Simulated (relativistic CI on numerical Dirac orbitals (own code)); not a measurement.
# Fl⁺: one ion under different settings

Aim: see what numerical and physical settings do to the SCF, the total energy and the lowest levels of Fl⁺.

Program: relativistic CI on numerical Dirac orbitals (own code) version 3. Level of theory: Dirac-Coulomb-Breit CI, KLI orbitals optimised for each configuration, model QED (radiative potential, 1s self-energy scaled to tabulated hydrogen-like ionisation energies), numerical settings as typed. These are calculated values, not measurements, unless marked.

**1. The system**

```
ion            : Fl⁺ (Fl II)
nuclear charge : 114
electrons      : 113
isotope        : A = 290
```

**2. Usual settings**

Input settings:

```ini
atom Fl  Z=114  charge=1  electrons=113
nucleus A=290  rms_radius_fm=6.1036
hamiltonian dirac-coulomb  breit=on  qed=on  c_scale=1
orbitals kli  potential=per-configuration
slater_scale 1
correlation none
mixing on
grid step=0.0125 r_max=196.9
scf mixing=0.4 start=green max_iterations=150 tolerance=2e-08 node_fill=0.05
configurations
  [Rn] 5f14 6d10 7s2 7p
  [Rn] 5f14 6d10 7s2 7d
  [Rn] 5f14 6d10 7s2 8s
  [Rn] 5f14 6d10 7s 7p2
  [Rn] 5f14 6d10 7s2 8p
end
```

The run is started by

```
python run_levels.py task.json out
```

task.json lists these runs, among others, and the program works through them in turn.

Results of the run (chosen fields of its result record, rounded):

```text
status: converged
levels [i, E_cm, J2, conf, term, w_term, w_jj]:
  - [0, 0, 1, "7s2 7p", "2P*", 1, 1]
  - [1, 43052.452, 3, "7s2 7p", "2P*", 1, 1]
  - [2, 68625.223, 1, "7s 7p2", "4P", 0.7119, 0.8614]
  - [3, 72422.394, 1, "7s2 8s", "2S", 0.9604, 0.9604]
  - [4, 86609.112, 1, "7s2 8p", "2P*", 1, 1]
  - [5, 88107.031, 3, "7s2 7d", "2D", 0.9633, 0.9633]
  - [6, 88463.886, 5, "7s2 7d", "2D", 0.9515, 0.9515]
  - [7, 93660.965, 3, "7s2 8p", "2P*", 1, 1]
  - [8, 97714.315, 3, "7s 7p2", "4P", 0.9146, 0.9574]
  - [9, 110520.99, 5, "7s 7p2", "4P", 0.559, 0.8956]
  - [10, 118747.18, 3, "7s 7p2", "2D", 0.7228, 0.9504]
  - [11, 123145.44, 1, "7s 7p2", "2P", 0.7264, 0.8674]
  - [12, 152285.69, 5, "7s 7p2", "2D", 0.5671, 0.939]
  - [13, 169006.57, 3, "7s 7p2", "2P", 0.7662, 0.9414]
  - "... 1 more rows left out ..."
total_energy [Ha]: -49569.260939
n_levels_all: 15
overlap: 3.26596e-11
scf_iterations: [13, 12, 12, 12, 12]
orbital_energies [Ha]: {"1s": -7375.78, "2s": -1511.59, "2p1/2": -1476.32, "2p3/2": -1036.01, "3s": -406.976, "3p1/2": -388.938, "3p3/2": -282.224, "3d3/2": -253.282, "3d5/2": -235.487, "4s": -117.657, "4p1/2": -108.65, "4p3/2": -78.0349, "4d3/2": -63.9227, "4d5/2": -59.0715, "4f5/2": -40.6134, "4f7/2": -39.1794, "5s": -31.2386, "5p1/2": -27.1556, "5p3/2": -18.357, "5d3/2": -12.3787, "5d5/2": -11.1507, "5f5/2": -4.06716, "5f7/2": -3.8005, "6s": -6.2582, "6p1/2": -4.74806, "6p3/2": -2.83589, "6d3/2": -1.09862, "6d5/2": -0.940752, "7s": -0.930849, "7p1/2": -0.60092, "7p3/2": -0.419107}
configurations [conf, odd, states, E_av_Ha, breit_Ha, qed_Ha]:
  - ["7s2 7p", 1, 6, -49715.54879, 85.68, 60.74]
  - ["7s2 7d", 0, 10, -49715.27133, 85.68, 60.74]
  - ["7s2 8s", 0, 2, -49715.34777, 85.68, 60.74]
  - ["7s 7p2", 0, 30, -49715.09497, 85.68, 60.74]
  - ["7s2 8p", 1, 6, -49715.26264, 85.68, 60.74]
scf_steps of the first configuration [iteration, E_Ha, residual, outer_eigenvalue_Ha]:
  - [1, -49663.96263, 3.22, -0.7269]
  - [2, -49708.42186, 1.51, -0.4558]
  - [3, -49714.33501, 0.599, -0.4182]
  - [4, -49715.53196, 0.0857, -0.4277]
  - [5, -49715.53939, 0.031, -0.4216]
  - [6, -49715.54598, 0.011, -0.4178]
  - [7, -49715.54926, 0.00303, -0.4196]
  - [8, -49715.54879, 0.000167, -0.4192]
  - [9, -49715.54877, 9.43e-05, -0.4191]
  - [10, -49715.54879, 3.82e-06, -0.4191]
  - [11, -49715.54879, 1.32e-06, -0.4191]
  - [12, -49715.54879, 2.9e-08, -0.4191]
  - [13, -49715.54879, 2.04e-09, -0.4191]
```


**3. Breit term off, tolerance 0.0001**

Input settings:

```ini
atom Fl  Z=114  charge=1  electrons=113
nucleus A=290  rms_radius_fm=6.1036
hamiltonian dirac-coulomb  breit=off  qed=on  c_scale=1
orbitals kli  potential=per-configuration
slater_scale 1
correlation none
mixing on
grid step=0.0125 r_max=196.9
scf mixing=0.4 start=green max_iterations=150 tolerance=0.0001 node_fill=0.05
configurations
  [Rn] 5f14 6d10 7s2 7p
  [Rn] 5f14 6d10 7s2 7d
  [Rn] 5f14 6d10 7s2 8s
  [Rn] 5f14 6d10 7s 7p2
  [Rn] 5f14 6d10 7s2 8p
end
```

Main fields:

```text
status: converged
levels [i, E_cm, J2, conf, term, w_term]:
  - [0, 0, 1, "7s2 7p", "2P*", 1]
  - [1, 43811.523, 3, "7s2 7p", "2P*", 1]
  - [2, 68311.317, 1, "7s 7p2", "4P", 0.7178]
  - [3, 73069.286, 1, "7s2 8s", "2S", 0.9733]
  - [4, 87275.857, 1, "7s2 8p", "2P*", 1]
  - [5, 88811.281, 3, "7s2 7d", "2D", 0.961]
  - [6, 89179.328, 5, "7s2 7d", "2D", 0.95]
  - [7, 94363.964, 3, "7s2 8p", "2P*", 1]
  - "... 7 more rows left out ..."
total_energy [Ha]: -49654.939286
n_levels_all: 15
overlap: 3.26568e-11
scf_iterations: [9, 9, 9, 10, 9]
orbital_energies [Ha]: {"1s": -7375.78, "2s": -1511.59, "2p1/2": -1476.32, "2p3/2": -1036.01, "3s": -406.976, "3p1/2": -388.938, "3p3/2": -282.223, "3d3/2": -253.282, "3d5/2": -235.486, "4s": -117.657, "4p1/2": -108.65, "4p3/2": -78.0347, "4d3/2": -63.9225, "4d5/2": -59.0713, "4f5/2": -40.6133, "4f7/2": -39.1793, "5s": -31.2385, "5p1/2": -27.1555, "5p3/2": -18.3568, "5d3/2": -12.3786, "5d5/2": -11.1506, "5f5/2": -4.06703, "5f7/2": -3.80037, "6s": -6.25809, "6p1/2": -4.74794, "6p3/2": -2.83579, "6d3/2": -1.09854, "6d5/2": -0.940674, "7s": -0.930798, "7p1/2": -0.600884, "7p3/2": -0.419088}
configurations [conf, odd, states, E_av_Ha, breit_Ha, qed_Ha]:
  - ["7s2 7p", 1, 6, -49715.54877, 0, 60.74]
  - ["7s2 7d", 0, 10, -49715.27132, 0, 60.74]
  - ["7s2 8s", 0, 2, -49715.34776, 0, 60.74]
  - ["7s 7p2", 0, 30, -49715.09497, 0, 60.74]
  - ["7s2 8p", 1, 6, -49715.26264, 0, 60.74]
scf_steps of the first configuration [iteration, E_Ha, residual, outer_eigenvalue_Ha]:
  - [1, -49663.96263, 3.22, -0.7269]
  - [2, -49708.42186, 1.51, -0.4558]
  - [3, -49714.33501, 0.599, -0.4182]
  - [4, -49715.53196, 0.0857, -0.4277]
  - [5, -49715.53939, 0.031, -0.4216]
  - [6, -49715.54598, 0.011, -0.4178]
  - [7, -49715.54926, 0.00303, -0.4196]
  - [8, -49715.54879, 0.000167, -0.4192]
  - [9, -49715.54877, 9.43e-05, -0.4191]
```

It took 0.67 s on 1 thread, shared host.

**4. End of the grid 98.45**

Input settings:

```ini
atom Fl  Z=114  charge=1  electrons=113
nucleus A=290  rms_radius_fm=6.1036
hamiltonian dirac-coulomb  breit=on  qed=on  c_scale=1
orbitals kli  potential=per-configuration
slater_scale 1
correlation none
mixing on
grid step=0.0125 r_max=98.45
scf mixing=0.4 start=green max_iterations=150 tolerance=2e-08 node_fill=0.05
configurations
  [Rn] 5f14 6d10 7s2 7p
  [Rn] 5f14 6d10 7s2 7d
  [Rn] 5f14 6d10 7s2 8s
  [Rn] 5f14 6d10 7s 7p2
  [Rn] 5f14 6d10 7s2 8p
end
```

Main fields:

```text
status: converged
levels [i, E_cm, J2, conf, term, w_term]:
  - [0, 0, 1, "7s2 7p", "2P*", 1]
  - [1, 43052.452, 3, "7s2 7p", "2P*", 1]
  - [2, 68625.223, 1, "7s 7p2", "4P", 0.7119]
  - [3, 72422.394, 1, "7s2 8s", "2S", 0.9604]
  - [4, 86609.113, 1, "7s2 8p", "2P*", 1]
  - [5, 88107.031, 3, "7s2 7d", "2D", 0.9633]
  - [6, 88463.886, 5, "7s2 7d", "2D", 0.9515]
  - [7, 93660.965, 3, "7s2 8p", "2P*", 1]
  - "... 7 more rows left out ..."
total_energy [Ha]: -49569.260939
n_levels_all: 15
overlap: 3.26596e-11
scf_iterations: [13, 12, 12, 12, 12]
orbital_energies [Ha]: {"1s": -7375.78, "2s": -1511.59, "2p1/2": -1476.32, "2p3/2": -1036.01, "3s": -406.976, "3p1/2": -388.938, "3p3/2": -282.224, "3d3/2": -253.282, "3d5/2": -235.487, "4s": -117.657, "4p1/2": -108.65, "4p3/2": -78.0349, "4d3/2": -63.9227, "4d5/2": -59.0715, "4f5/2": -40.6134, "4f7/2": -39.1794, "5s": -31.2386, "5p1/2": -27.1556, "5p3/2": -18.357, "5d3/2": -12.3787, "5d5/2": -11.1507, "5f5/2": -4.06716, "5f7/2": -3.8005, "6s": -6.2582, "6p1/2": -4.74806, "6p3/2": -2.83589, "6d3/2": -1.09862, "6d5/2": -0.940752, "7s": -0.930849, "7p1/2": -0.60092, "7p3/2": -0.419107}
configurations [conf, odd, states, E_av_Ha, breit_Ha, qed_Ha]:
  - ["7s2 7p", 1, 6, -49715.54879, 85.68, 60.74]
  - ["7s2 7d", 0, 10, -49715.27133, 85.68, 60.74]
  - ["7s2 8s", 0, 2, -49715.34777, 85.68, 60.74]
  - ["7s 7p2", 0, 30, -49715.09497, 85.68, 60.74]
  - ["7s2 8p", 1, 6, -49715.26264, 85.68, 60.74]
scf_steps of the first configuration [iteration, E_Ha, residual, outer_eigenvalue_Ha]:
  - [1, -49663.96263, 3.22, -0.7269]
  - [2, -49708.42186, 1.51, -0.4558]
  - [3, -49714.33501, 0.599, -0.4182]
  - [4, -49715.53196, 0.0857, -0.4277]
  - [5, -49715.53939, 0.031, -0.4216]
  - [6, -49715.54598, 0.011, -0.4178]
  - [7, -49715.54926, 0.00303, -0.4196]
  - [8, -49715.54879, 0.000167, -0.4192]
  - [9, -49715.54877, 9.43e-05, -0.4191]
  - [10, -49715.54879, 3.82e-06, -0.4191]
  - [11, -49715.54879, 1.32e-06, -0.4191]
  - [12, -49715.54879, 2.9e-08, -0.4191]
  - [13, -49715.54879, 2.04e-09, -0.4191]
```

Run time: 0.87 s. Hardware: 1 thread, shared host.

**5. Breit term off**

Input settings:

```ini
atom Fl  Z=114  charge=1  electrons=113
nucleus A=290  rms_radius_fm=6.1036
hamiltonian dirac-coulomb  breit=off  qed=on  c_scale=1
orbitals kli  potential=per-configuration
slater_scale 1
correlation none
mixing on
grid step=0.0125 r_max=196.9
scf mixing=0.4 start=green max_iterations=150 tolerance=2e-08 node_fill=0.05
configurations
  [Rn] 5f14 6d10 7s2 7p
  [Rn] 5f14 6d10 7s2 7d
  [Rn] 5f14 6d10 7s2 8s
  [Rn] 5f14 6d10 7s 7p2
  [Rn] 5f14 6d10 7s2 8p
end
```

Main fields:

```text
status: converged
levels [i, E_cm, J2, conf, term, w_term]:
  - [0, 0, 1, "7s2 7p", "2P*", 1]
  - [1, 43808.623, 3, "7s2 7p", "2P*", 1]
  - [2, 68313.205, 1, "7s 7p2", "4P", 0.7178]
  - [3, 73069.599, 1, "7s2 8s", "2S", 0.9733]
  - [4, 87277.761, 1, "7s2 8p", "2P*", 1]
  - [5, 88811.111, 3, "7s2 7d", "2D", 0.9611]
  - [6, 89179.121, 5, "7s2 7d", "2D", 0.95]
  - [7, 94365.858, 3, "7s2 8p", "2P*", 1]
  - "... 7 more rows left out ..."
total_energy [Ha]: -49654.939295
n_levels_all: 15
overlap: 3.26596e-11
scf_iterations: [13, 12, 12, 12, 12]
orbital_energies [Ha]: {"1s": -7375.78, "2s": -1511.59, "2p1/2": -1476.32, "2p3/2": -1036.01, "3s": -406.976, "3p1/2": -388.938, "3p3/2": -282.224, "3d3/2": -253.282, "3d5/2": -235.487, "4s": -117.657, "4p1/2": -108.65, "4p3/2": -78.0349, "4d3/2": -63.9227, "4d5/2": -59.0715, "4f5/2": -40.6134, "4f7/2": -39.1794, "5s": -31.2386, "5p1/2": -27.1556, "5p3/2": -18.357, "5d3/2": -12.3787, "5d5/2": -11.1507, "5f5/2": -4.06716, "5f7/2": -3.8005, "6s": -6.2582, "6p1/2": -4.74806, "6p3/2": -2.83589, "6d3/2": -1.09862, "6d5/2": -0.940752, "7s": -0.930849, "7p1/2": -0.60092, "7p3/2": -0.419107}
configurations [conf, odd, states, E_av_Ha, breit_Ha, qed_Ha]:
  - ["7s2 7p", 1, 6, -49715.54879, 0, 60.74]
  - ["7s2 7d", 0, 10, -49715.27133, 0, 60.74]
  - ["7s2 8s", 0, 2, -49715.34777, 0, 60.74]
  - ["7s 7p2", 0, 30, -49715.09497, 0, 60.74]
  - ["7s2 8p", 1, 6, -49715.26264, 0, 60.74]
scf_steps of the first configuration [iteration, E_Ha, residual, outer_eigenvalue_Ha]:
  - [1, -49663.96263, 3.22, -0.7269]
  - [2, -49708.42186, 1.51, -0.4558]
  - [3, -49714.33501, 0.599, -0.4182]
  - [4, -49715.53196, 0.0857, -0.4277]
  - [5, -49715.53939, 0.031, -0.4216]
  - [6, -49715.54598, 0.011, -0.4178]
  - [7, -49715.54926, 0.00303, -0.4196]
  - [8, -49715.54879, 0.000167, -0.4192]
  - [9, -49715.54877, 9.43e-05, -0.4191]
  - [10, -49715.54879, 3.82e-06, -0.4191]
  - [11, -49715.54879, 1.32e-06, -0.4191]
  - [12, -49715.54879, 2.9e-08, -0.4191]
  - [13, -49715.54879, 2.04e-09, -0.4191]
```

Run time: 0.78 s. Hardware: 1 thread, shared host.

(Continued in part 2 of 2.)
